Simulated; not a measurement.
# LiAg: the cost of one run

Program: an electronic-structure code. Level of theory: DFT PBEsol, scalar-relativistic, plane waves, PAW. These are calculated values, not measurements.

2 further runs of the same task are left out: 1 that didn't finish, 1 set aside as unsound or not needed.

### Step 1. The system as given

It takes space group Pm-3m (No. 221, cubic). Conventional cell: a = 3.168 Å, b = 3.168 Å, c = 3.168 Å, α = 90.00°, β = 90.00°, γ = 90.00°. Li (site symmetry m-3m) is surrounded by 8 Ag at 2.74 Å. Ag (site symmetry m-3m) has 8 Li at 2.74 Å as nearest neighbours.

Structure file:

```cif
data_structure
_symmetry_space_group_name_H-M 'P 1'
_symmetry_Int_Tables_number 1
_cell_length_a 3.1680
_cell_length_b 3.1680
_cell_length_c 3.1680
_cell_angle_alpha 90.000
_cell_angle_beta 90.000
_cell_angle_gamma 90.000
_cell_volume 31.79
loop_
_atom_site_label
_atom_site_type_symbol
_atom_site_fract_x
_atom_site_fract_y
_atom_site_fract_z
_atom_site_occupancy
Li1 Li 0.00000 0.00000 0.00000 1
Ag1 Ag 0.50000 0.50000 0.50000 1
```

The structure comes from the Crystallography Open Database.

### Step 2. A change within the space group

Against the listed cell: strain xx, yy, zz, yz, xz, xy = +0.3, +0.3, +0.3, +0.0, +0.0, +0.0 %.

input.yaml reads:

```yaml
crystal:
  lattice:
    - [3.1776624, 0.0, 0.0]
    - [0.0, 3.1776624, 0.0]
    - [0.0, 0.0, 3.1776624]
  atoms:
    - { symbol: Li, position: [0.0, 0.0, 0.0] }
    - { symbol: Ag, position: [0.5, 0.5, 0.5] }
basis:
  ecutwfc: 420
kpoints:
  mp_grid: { grid: [14, 14, 14] }
hamiltonian:
  xc: pbesol
scf:
  occupations: { method: gaussian, width: 0.1 }
output:
  forces: true
  stress: true
  eigenvalues: true
```

Launch:

```sh
> dft run input.yaml --threads 1 --pin off --max-ram 1331MiB --backend cpu --events-out ev --progress --plain --runs-dir out
```

Q: Estimate wall time and peak memory on 1 thread of an x86-64 CPU, shared host.

About 6.4 s, with a peak of 0.35 GiB.
